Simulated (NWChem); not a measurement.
**Relativistic effects in bromotrifluoromethane (CBrF$_{3}$)**

SMILES: FC(F)(F)Br
```xyz
5

F      1.2957    -0.5533     1.0725
C      0.8140     0.0419     0.0000
F      1.2957    -0.5533    -1.0725
F      1.2001     1.3019     0.0000
Br    -1.1145    -0.0574     0.0000
```
Charge 0, spin multiplicity 1.

The numbers come from NWChem runs, not from measurements. The geometry was optimised at PBE0/def2-SVP, a minimum by its harmonic frequencies.

Functional PBE0, all-electron basis x2c-SVPall-2c, contracted for the X2C Hamiltonian and used here with ZORA. The ion keeps the geometry and has multiplicity 2 in the scalar run; the spin-orbit run starts from the same electron counts.

Costs are rough ratios of processor time within this set of runs, SCF included, with scalar ZORA as 1.

The stability of the SCF solutions was not checked.

```json
[
 {"Hamiltonian": "scalar ZORA", "ΔSCF ionisation energy (eV)": "11.89", "HOMO (eV)": "-9.03", "LUMO (eV)": "-0.52", "gap (eV)": "8.50", "relative cost": "1"},
 {"Hamiltonian": "spin-orbit ZORA", "ΔSCF ionisation energy (eV)": "11.79", "HOMO (eV)": "-8.87", "LUMO (eV)": "-0.52", "gap (eV)": "8.35", "relative cost": "under 3"}
]
```

From scalar ZORA to spin-orbit ZORA the ionisation energy decreases by 0.09 eV.
